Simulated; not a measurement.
# SiSnTeSe3: one candidate of a structure search, part 3 of 3

The task: take a trial cell of SiSnTeSe3 to zero force and stress.

DFT PBE, scalar-relativistic, plane waves, PAW. Earlier steps stand in the parts before.

### 4 Full relaxation

The end of the coarse run is made exact in the group found at a tolerance of 0.06 Å and reduced to its primitive cell.

Contents of input.yaml:

```yaml
crystal:
  lattice:
    - [5.5705694567, 0.0, 0.0]
    - [0.0, 5.5705694567, 0.0]
    - [0.0, 0.0, 5.9021947792]
  atoms:
    - { symbol: Si, position: [0.5, 0.5, 0.0] }
    - { symbol: Sn, position: [0.0, 0.0, 0.0] }
    - { symbol: Te, position: [0.0, 0.0, 0.5] }
    - { symbol: Se, position: [0.5, 0.0, 0.5] }
    - { symbol: Se, position: [0.0, 0.5, 0.5] }
    - { symbol: Se, position: [0.5, 0.5, 0.5] }
basis:
  ecutwfc: 420
kpoints:
  mp_grid: { grid: [8, 8, 6] }
hamiltonian:
  xc: pbe
scf:
  occupations: { method: gaussian, width: 0.1 }
output:
  forces: true
  stress: true
  eigenvalues: true
relax:
  adjacent_minimum: "off"
  f_tol: 0.01
  max_steps: 80
  cell: { stress_tol: 0.05 }
```

The run is started by

```
$ dft run input.yaml --threads 1 --pin off --max-ram 2560MiB --backend cpu --events-out ev --progress --plain --runs-dir out
```

Log:

```text
Warning: RAYON_NUM_THREADS=1 ignored (pool sized by the plan → 1); use --threads N
Engine: dft, aarch64-unknown-linux-gnu
Pseudopotentials: kind: paw
Pseudopotential: Si, paw, valence charge 4, recommended cutoff 420 eV (normal), Si.paw
Pseudopotential: Sn, paw, valence charge 14, recommended cutoff 420 eV (normal), Sn.paw
Pseudopotential: Te, paw, valence charge 16, recommended cutoff 420 eV (normal), Te.paw
Pseudopotential: Se, paw, valence charge 16, recommended cutoff 420 eV (normal), Se.paw
Functional definition: PBE
  parameter kappa = 0.804
  parameter beta = 0.06672455060314922
  exchange = pbe_x(kappa = kappa, mu = beta*pi^2/3)
  correlation = pbe_c(beta = beta)
Crystal: 6 atoms, lattice volume = 183.152 Å³
Basis set: ecut = 420 eV, 3591 PW (Γ), exchange–correlation on 80×80×80 points (8 copies of the dense FFT grid, shifted against one another)
Bands: 50, of which v1, the nominal top of the filled ones, is band 41 counted from 1 (40 counted from 0)
Symmetry: 16 space group operations
Space group: P4/mmm (ITA 123), of the structure as read, at distance tolerance 5.7e-5 Å
k-points: 60 of 384
Non-local potential: Si, projectors of the file, l = 0: 2, l = 1: 2, l = 2: 2
Non-local potential: Sn, projectors of the file, l = 0: 2, l = 1: 2, l = 2: 2, l = 3: 2
Non-local potential: Te, projectors of the file, l = 0: 2, l = 1: 2, l = 2: 2, l = 3: 2
Non-local potential: Se, projectors of the file, l = 0: 2, l = 1: 2, l = 2: 3, l = 3: 1
PAW form: soft (Blöchl's): semilocal exchange-correlation on the pseudo side does not see the compensation charge
PAW one-centre angular grid: Si, 110 points (default); XC on 64 Gauss nodes
PAW one-centre angular grid: Sn, 590 points (default); XC on 64 Gauss nodes
PAW one-centre angular grid: Te, 590 points (default); XC on 64 Gauss nodes
PAW one-centre angular grid: Se, 590 points (default); XC on 64 Gauss nodes
Initial density: superposition of atomic densities (neutral atoms: chi_scale 0, normalization atom), corrected by the library's trained network
Initial wavefunctions: pseudopotential atomic-orbital guess
Functional: x = pbe(κ = 0.804, μ = 0.2195149727645171), c = pbe(β = 0.06672455060314922)
SCF iter   1: F=—  HF=-30043.787332 eV  |F-HF|=—  |Δ(HF+E_count)|=         —  Δρ=2.90e-3  dr2=2.46e-2  ethr=1.77e-3  ⟨swp⟩=8.1  Hψ=12253  notcnv=0  defer=2
preconditioner: auto → LDOS  [metal: Δε(μ)=0.039 eV  Ē_g=8.214 eV  σ=0.100 eV  W_gap=0.22  n_scr=32 (ndim 8)  ℏωp=15.5 eV  f_vac=0.023  D(μ)=3.40/eV (n_scr^D=18)  β→1.0]
SCF iter   2: F=—  HF=-30043.786364 eV  |F-HF|=—  |Δ(HF+E_count)|=   9.69e-4  Δρ=1.31e-3  dr2=7.34e-3  ethr=3.00e-5  ⟨swp⟩=2.0  Hψ=5096  notcnv=0  defer=53
SCF iter   3: F=—  HF=-30043.784858 eV  |F-HF|=—  |Δ(HF+E_count)|=   1.51e-3  Δρ=3.44e-4  dr2=5.26e-4  ethr=8.95e-6  ⟨swp⟩=2.6  Hψ=5124  notcnv=0  defer=53
SCF iter   4: F=—  HF=-30043.784903 eV  |F-HF|=—  |Δ(HF+E_count)|=   4.54e-5  Δρ=1.38e-4  dr2=5.93e-5  ethr=6.42e-7  ⟨swp⟩=2.0  Hψ=5352  notcnv=0  defer=53
SCF iter   5: F=—  HF=-30043.784828 eV  |F-HF|=—  |Δ(HF+E_count)|=   7.46e-5  Δρ=3.29e-5  dr2=3.17e-6  ethr=7.23e-8  ⟨swp⟩=2.0  Hψ=5355  notcnv=0  defer=53
SCF iter   6: F=—  HF=-30043.784829 eV  |F-HF|=—  |Δ(HF+E_count)|=   3.68e-7  Δρ=1.05e-5  dr2=4.09e-7  ethr=3.87e-9  ⟨swp⟩=2.0  Hψ=5358  notcnv=0  defer=53
SCF iter   7: F=-30043.784829 eV  HF=-30043.784829 eV  |F-HF|=9.49e-9  |Δ(HF+E_count)|=   1.20e-7  Δρ=3.03e-6  dr2=1.87e-8  ethr=1.22e-10  ⟨swp⟩=10.6  Hψ=14434  notcnv=0
SCF 1 converged in 7 iterations: F = -30043.784829 eV  dr2 = 1.87e-8
relax step   1: F+E_penalty+E_count = -30043.78482895 eV  Δ(F+E_penalty+E_count) = +0.000e0 eV  max|allowed force component| = 8.382e-30 eV/Å  Δτ_max = 0.0000 Å  P = -0.658 GPa  Ω = 183.152 Å³  (7 SCF iters, dr2 threshold 1.00e-7 eV, accepted)
Crystal: 6 atoms, lattice volume = 179.325 Å³
Basis set: ecut = 420 eV, 3511 PW (Γ), exchange–correlation on 80×80×80 points (8 copies of the dense FFT grid, shifted against one another)
Initial density: handed on by an earlier stage of this run
Initial wavefunctions: those handed on with the density
iter 1 solved again at ethr=1.18e-5 eV; its pass at ethr=3.10e-3 eV (dr2=9.65e-3 eV) is discarded
SCF iter   1: F=—  HF=-30043.791753 eV  |F-HF|=—  |Δ(HF+E_count)|=         —  Δρ=9.87e-4  dr2=9.51e-3  ethr=1.18e-5  ⟨swp⟩=1.6  Hψ=12702  notcnv=0
preconditioner: auto → LDOS  [metal: Δε(μ)=0.028 eV  Ē_g=8.307 eV  σ=0.100 eV  W_gap=0.15  n_scr=32 (ndim 8)  ℏωp=15.7 eV  f_vac=0.022  D(μ)=3.33/eV (n_scr^D=18)  β→1.0]
SCF iter   2: F=—  HF=-30043.790030 eV  |F-HF|=—  |Δ(HF+E_count)|=   1.72e-3  Δρ=3.34e-4  dr2=4.10e-4  ethr=1.16e-5  ⟨swp⟩=2.0  Hψ=3398  notcnv=0
SCF iter   3: F=—  HF=-30043.789926 eV  |F-HF|=—  |Δ(HF+E_count)|=   1.04e-4  Δρ=1.49e-4  dr2=1.13e-4  ethr=5.00e-7  ⟨swp⟩=2.0  Hψ=4267  notcnv=0
SCF iter   4: F=—  HF=-30043.789904 eV  |F-HF|=—  |Δ(HF+E_count)|=   2.28e-5  Δρ=4.08e-5  dr2=7.96e-6  ethr=1.38e-7  ⟨swp⟩=2.0  Hψ=4269  notcnv=0
SCF iter   5: F=-30043.789903 eV  HF=-30043.789903 eV  |F-HF|=1.85e-7  |Δ(HF+E_count)|=   9.65e-7  Δρ=1.03e-5  dr2=2.14e-7  ethr=7.32e-10  ⟨swp⟩=5.6  Hψ=15112  notcnv=0
SCF 2 converged in 5 iterations: F = -30043.789903 eV  dr2 = 2.14e-7
relax step   2: F+E_penalty+E_count = -30043.78990278 eV  Δ(F+E_penalty+E_count) = -5.074e-3 eV  max|allowed force component| = 1.854e-28 eV/Å  Δτ_max = 0.0000 Å  P = +0.232 GPa  Ω = 179.325 Å³  energy of the carried Pulay correction = +3.655e-4 eV  (5 SCF iters, dr2 threshold 6.00e-7 eV, accepted)
Crystal: 6 atoms, lattice volume = 180.220 Å³
Basis set: ecut = 420 eV, 3527 PW (Γ), exchange–correlation on 80×80×80 points (8 copies of the dense FFT grid, shifted against one another)
iter 1 solved again at ethr=6.50e-7 eV; its pass at ethr=3.10e-3 eV (dr2=5.33e-4 eV) is discarded
SCF iter   1: F=—  HF=-30043.791759 eV  |F-HF|=—  |Δ(HF+E_count)|=         —  Δρ=2.41e-4  dr2=4.17e-4  ethr=6.50e-7  ⟨swp⟩=2.7  Hψ=13221  notcnv=0
preconditioner: auto → LDOS  [metal: Δε(μ)=0.035 eV  Ē_g=8.293 eV  σ=0.100 eV  W_gap=0.19  n_scr=32 (ndim 8)  ℏωp=15.6 eV  f_vac=0.023  D(μ)=3.33/eV (n_scr^D=18)  β→1.0]
SCF iter   2: F=—  HF=-30043.791626 eV  |F-HF|=—  |Δ(HF+E_count)|=   1.33e-4  Δρ=8.71e-5  dr2=3.43e-5  ethr=5.08e-7  ⟨swp⟩=2.0  Hψ=3572  notcnv=0
SCF iter   3: F=—  HF=-30043.791621 eV  |F-HF|=—  |Δ(HF+E_count)|=   4.65e-6  Δρ=3.98e-5  dr2=6.80e-6  ethr=4.19e-8  ⟨swp⟩=2.0  Hψ=5170  notcnv=0
SCF iter   4: F=-30043.791618 eV  HF=-30043.791619 eV  |F-HF|=3.52e-7  |Δ(HF+E_count)|=   2.36e-6  Δρ=1.02e-5  dr2=4.47e-7  ethr=5.84e-10  ⟨swp⟩=5.3  Hψ=15135  notcnv=0
SCF 3 converged in 4 iterations: F = -30043.791618 eV  dr2 = 4.47e-7
relax step   3: F+E_penalty+E_count = -30043.79161820 eV  Δ(F+E_penalty+E_count) = -1.715e-3 eV  max|allowed force component| = 9.902e-31 eV/Å  Δτ_max = 0.0000 Å  P = -0.014 GPa  Ω = 180.220 Å³  energy of the carried Pulay correction = +2.788e-4 eV  (4 SCF iters, dr2 threshold 4.79e-7 eV, accepted)
Crystal: 6 atoms, lattice volume = 180.140 Å³
Basis set: ecut = 420 eV, 3559 PW (Γ), exchange–correlation on 80×80×80 points (8 copies of the dense FFT grid, shifted against one another)
iter 1 solved again at ethr=1.31e-8 eV; its pass at ethr=3.10e-3 eV (dr2=1.07e-5 eV) is discarded
SCF iter   1: F=—  HF=-30043.791742 eV  |F-HF|=—  |Δ(HF+E_count)|=         —  Δρ=5.61e-5  dr2=1.33e-5  ethr=1.31e-8  ⟨swp⟩=3.0  Hψ=13956  notcnv=0
preconditioner: auto → LDOS  [metal: Δε(μ)=0.034 eV  Ē_g=8.292 eV  σ=0.100 eV  W_gap=0.19  n_scr=32 (ndim 8)  ℏωp=15.7 eV  f_vac=0.023  D(μ)=3.33/eV (n_scr^D=18)  β→1.0]
SCF iter   2: F=—  HF=-30043.791685 eV  |F-HF|=—  |Δ(HF+E_count)|=   5.75e-5  Δρ=1.71e-5  dr2=9.08e-7  ethr=1.31e-8  ⟨swp⟩=2.0  Hψ=3907  notcnv=0
SCF iter   3: F=—  HF=-30043.791685 eV  |F-HF|=—  |Δ(HF+E_count)|=   1.33e-7  Δρ=5.77e-6  dr2=1.61e-7  ethr=1.11e-9  ⟨swp⟩=2.0  Hψ=5477  notcnv=0
SCF iter   4: F=-30043.791685 eV  HF=-30043.791685 eV  |F-HF|=2.72e-9  |Δ(HF+E_count)|=   4.16e-8  Δρ=1.30e-6  dr2=6.89e-9  ethr=2.62e-11  ⟨swp⟩=3.5  Hψ=12752  notcnv=0
SCF 4 converged in 4 iterations: F = -30043.791685 eV  dr2 = 6.89e-9
relax step   4: F+E_penalty+E_count = -30043.79168462 eV  Δ(F+E_penalty+E_count) = -6.641e-5 eV  max|allowed force component| = 1.709e-30 eV/Å  Δτ_max = 0.0000 Å  P = -0.003 GPa  Ω = 180.140 Å³  energy of the carried Pulay correction = +2.862e-4 eV  (4 SCF iters, dr2 threshold 2.15e-8 eV, accepted)
Initial wavefunctions: pseudopotential atomic-orbital guess (no wavefunctions were taken with the density)
iter 1 solved again at ethr=2.64e-7 eV; its pass at ethr=3.10e-3 eV (dr2=2.16e-4 eV) is discarded
SCF iter   1: F=—  HF=-30043.791443 eV  |F-HF|=—  |Δ(HF+E_count)|=         —  Δρ=1.10e-5  dr2=4.11e-8  ethr=2.64e-7  ⟨swp⟩=3.3  Hψ=19238  notcnv=0
eigensolver tolerance schedule: the retry pair's looser diagonalisation over-reported the residual by 5258.55 of it (diagonalisation noise at 0.81 of the residual, at the tolerance the schedule requests for it); recorded, not acted on — ethr = c·dr2/N_el stays at c = 1.0e-1
SCF iter   2: F=—  HF=-30043.791388 eV  |F-HF|=—  |Δ(HF+E_count)|=   5.47e-5  Δρ=3.48e-6  dr2=1.70e-8  ethr=5.01e-11  ⟨swp⟩=3.2  Hψ=6803  notcnv=0
SCF iter   3: F=—  HF=-30043.791388 eV  |F-HF|=—  |Δ(HF+E_count)|=   2.33e-8  Δρ=8.49e-7  dr2=1.80e-9  ethr=2.07e-11  ⟨swp⟩=2.0  Hψ=5479  notcnv=0
SCF iter   4: F=—  HF=-30043.791388 eV  |F-HF|=—  |Δ(HF+E_count)|=  6.33e-10  Δρ=2.08e-7  dr2=1.06e-10  ethr=2.19e-12  ⟨swp⟩=2.0  Hψ=5474  notcnv=0
SCF iter   5: F=-30043.791388 eV  HF=-30043.791388 eV  |F-HF|=0.00e0  |Δ(HF+E_count)|=  7.28e-12  Δρ=6.59e-8  dr2=1.75e-11  ethr=1.00e-12  ⟨swp⟩=6.8  Hψ=11918  notcnv=0
SCF 5 converged in 5 iterations: F = -30043.791388 eV  dr2 = 1.75e-11
relax step   5: F+E_penalty+E_count = -30043.79138825 eV  Δ(F+E_penalty+E_count) = +2.964e-4 eV  max|allowed force component| = 5.916e-31 eV/Å  Δτ_max = 0.0000 Å  P = -0.003 GPa  Ω = 180.140 Å³  stress off target by 7.25e-3 GPa  SCF on the basis re-selected at this cell (its energy is not comparable with the rows above)  (5 SCF iters)
basis re-selected at this cell: Δ(F+E_penalty+E_count) = +2.964e-4 eV, ΔP = +0.000 GPa vs the last step (what re-selecting the basis moved, of the pressure what is left beyond the Pulay correction that the steps carried, after the strain that the cell walked since its last selection, with what the two solves' SCF thresholds leave and, on support functions, any second-order correction that the steps lacked; it is no measure of the basis error at this ecutwfc). This SCF's stress stands 7.25e-3 GPa from its target on what of the cell is left free (relax.cell.stress_tol is 5.00e-2 GPa) and its largest allowed force component is 5.92e-31 eV/Å (relax.f_tol is 1.00e-2 eV/Å): within both
SCF converged after 5 iterations
Free energy (F): -30043.791388 eV
Harris-Foulkes:  -30043.791388 eV  (|F-HF|=0.00e0)
Internal energy: -30043.774741 eV  (E = F + TS)
E sigma→0 (E₀):  -30043.783065 eV
Entropy (-TS):   -0.016647 eV (-2.775 meV/atom)
Fermi energy:    6.905227 eV
--- Per-component energies (eV) ---
  E_band       = -1653.757412
  E_kinetic    = 749.942176
  E_local      = -11932.926106  (includes V_loc(G=0)·N_el)
  E_nonlocal   = -2101.086327
  E_hartree    = 6121.553384
  E_xc         = -869.680315
  E_vxc        = -534.191346  (∫ρ·V_xc dr)
  E_paw        = -15042.789291  (= ΣΔE_a)
  E_vpaw       = -78.600564  (= ΣTr[D̂ρ^β])
  E_aug_tail   = -0.001872  (compensation charges beyond the density's cutoff)
  E_ewald      = -6968.786390
  E_smearing   = -0.016647  (= −TS)
  E_closure    = -0.000000  (closes the sum)
  Σ components = -30043.791388   (vs F -30043.791388, Δ=0.00e0)
--- Forces (eV/Å), atoms counted from 1 ---
  atom   1  Si     0.00000000     0.00000000     0.00000000
  atom   2  Sn     0.00000000     0.00000000     0.00000000
  atom   3  Te     0.00000000     0.00000000     0.00000000
  atom   4  Se     0.00000000    -0.00000000     0.00000000
  atom   5  Se    -0.00000000     0.00000000     0.00000000
  atom   6  Se     0.00000000     0.00000000     0.00000000
  max |Σ_I F_I| component: 1.18e-30 eV/Å
--- Stress (GPa, compression-positive) ---
       -0.001024       0.000000       0.000000
        0.000000      -0.001024       0.000000
        0.000000       0.000000      -0.007248
  P = ⅓ Tr σ = -0.0031 GPa (-0.031 kbar)
--- Band table (eV; the first three rows and the last of 60) ---
  k-point 0: bands = ["-41.4806", "-41.4795", "-41.3910", "-41.3910", "-41.3627", "-41.1525", "-41.1520", "-41.1519", "-41.1514", "-41.0022", "-41.0022", "-40.9890", "-40.9890", "-40.9445", "-40.9442", "-30.7698", "-30.7683", "-30.6819", "-30.6819", "-30.6672", "-14.8853", "-14.8494", "-14.8494", "-14.8426", "-14.8413", "-8.1726", "-5.7210", "-5.5266", "-2.7593", "0.1335", "0.3450", "0.3450", "1.5149", "1.5748", "2.5716", "2.5716", "3.2371", "5.3237", "6.5865", "6.6308", "6.6308", "9.1543", "9.1543", "10.0407", "10.0407", "10.2738", "10.6373", "10.6373", "11.1598", "11.2615"]
  k-point 1: bands = ["-41.4806", "-41.4795", "-41.3910", "-41.3910", "-41.3627", "-41.1525", "-41.1520", "-41.1519", "-41.1514", "-41.0022", "-41.0022", "-40.9890", "-40.9890", "-40.9445", "-40.9442", "-30.7698", "-30.7683", "-30.6818", "-30.6818", "-30.6671", "-14.8848", "-14.8496", "-14.8496", "-14.8426", "-14.8413", "-8.1661", "-5.7202", "-5.5148", "-2.7334", "-0.3929", "0.3610", "0.3610", "1.0067", "2.4057", "2.5813", "2.5813", "4.0220", "5.2720", "6.4490", "6.4490", "6.5641", "9.0900", "9.0900", "9.9444", "9.9444", "10.2744", "10.3234", "11.0995", "11.0995", "11.4437"]
  k-point 2: bands = ["-41.4806", "-41.4795", "-41.3910", "-41.3910", "-41.3627", "-41.1525", "-41.1520", "-41.1519", "-41.1514", "-41.0022", "-41.0022", "-40.9890", "-40.9890", "-40.9445", "-40.9442", "-30.7698", "-30.7683", "-30.6818", "-30.6818", "-30.6668", "-14.8840", "-14.8500", "-14.8500", "-14.8426", "-14.8413", "-8.1529", "-5.7184", "-5.4906", "-2.6676", "-1.0215", "0.3936", "0.3936", "0.4712", "2.6009", "2.6009", "3.6855", "5.1745", "5.5090", "6.1409", "6.1409", "6.6167", "8.5355", "8.9528", "8.9528", "9.8249", "9.8249", "10.1342", "10.4348", "11.7344", "11.7344"]
  k-point 59: bands = ["-41.4805", "-41.4785", "-41.3909", "-41.3909", "-41.3622", "-41.1527", "-41.1527", "-41.1517", "-41.1517", "-41.0022", "-41.0021", "-40.9890", "-40.9890", "-40.9445", "-40.9445", "-30.7701", "-30.7684", "-30.6819", "-30.6819", "-30.6668", "-14.8833", "-14.8503", "-14.8503", "-14.8421", "-14.8416", "-6.4779", "-6.3178", "-6.3178", "-5.5201", "-0.6281", "-0.1971", "3.7795", "3.7795", "4.6779", "5.0295", "5.0295", "5.1346", "5.2622", "5.5135", "5.5135", "5.7475", "5.7535", "6.6293", "7.1762", "7.1762", "7.6346", "8.5532", "9.5547", "9.5547", "12.9142"]
--- Relaxed structure (4 steps of the walk, 4 accepted, 1 SCFs on fresh bases) ---
  F+E_penalty+E_count = -30043.79138825 eV   max|allowed force component| = 5.916e-31 eV/Å   (the final SCF, on the basis selected at the relaxed cell)
  cell:  # Å, volume = 180.1402 Å³
    - [5.546363926066949, -3.660251119554547e-34, 0.0]
    - [-3.660251119554547e-34, 5.546363926066949, 0.0]
    - [0.0, 0.0, 5.85590340643561]
  atoms:
    - { symbol: Si, position: [0.5, 0.5, 0.0] }
    - { symbol: Sn, position: [-1.4766174535846912e-34, -1.2240491660091745e-35, 0.0] }
    - { symbol: Te, position: [-6.534545886809123e-37, 7.211212532999688e-36, 0.49999999999999994] }
    - { symbol: Se, position: [0.5, 5.0461606234627126e-36, 0.49999999999999994] }
    - { symbol: Se, position: [1.4451264288965916e-35, 0.5, 0.49999999999999994] }
    - { symbol: Se, position: [0.5, 0.5, 0.49999999999999994] }
```

Run time: 2.7 min. Hardware: 1 thread of Arm Neoverse V1, shared host; peak memory 0.7 GiB.

Relaxation path:

| step | energy from step 1 (eV/cell) | largest force component (eV/Å) | pressure (GPa) | volume (Å³) |
| --- | --- | --- | --- | --- |
| 1 | 0.0000 | 0.0000 | -0.66 | 183.15 |
| 2 | -0.0051 | 0.0000 | 0.23 | 179.33 |
| 3 | -0.0068 | 0.0000 | -0.01 | 180.22 |
| 4 | -0.0069 | 0.0000 | 0.00 | 180.14 |
| 5 | -0.0066 | 0.0000 | 0.00 | 180.14 |

Step 1 is the start. Step 5 repeats the geometry before it on a plane-wave basis chosen anew for that cell, so its energy need not be comparable with the rows above.

|  | before | after | change |
| --- | --- | --- | --- |
| a (Å) | 5.571 | 5.546 | -0.4 % |
| b (Å) | 5.571 | 5.546 | -0.4 % |
| c (Å) | 5.902 | 5.856 | -0.8 % |
| volume (Å³/atom) | 30.53 | 30.02 | -1.6 % |
| shortest distance (Å) | 2.785 | 2.773 | -0.4 % |
| space group (0.01 Å) | P4/mmm | P4/mmm | same |

The run keeps the 16 symmetry operations of the start, so it could not have lowered the symmetry.

### 5 Outcome

This closing draws on all 3 parts. Changes of volume or cell count from the first structure of part 1.

```
                              quantity                                                                      value
symmetry at the end (tolerance 0.05 Å)                                               space group P4/mmm (No. 123)
                     conventional cell  a = 5.546 Å, b = 5.546 Å, c = 5.856 Å, α = 90.00°, β = 90.00°, γ = 90.00°
                                volume                                                              30.02 Å³/atom
     energy over the elements, grey Sn                                                              +0.57 eV/atom
                       gap on the mesh                                                               none (metal)
```

The space group P4/mmm (No. 123) is kept, and the volume per atom grows by 11.1 % from the first guess. With a positive formation energy it can't be a ground state. No finished test with a distortion of lower symmetry is shown, so the end may be a saddle point. Spin-orbit coupling is left out for Te.
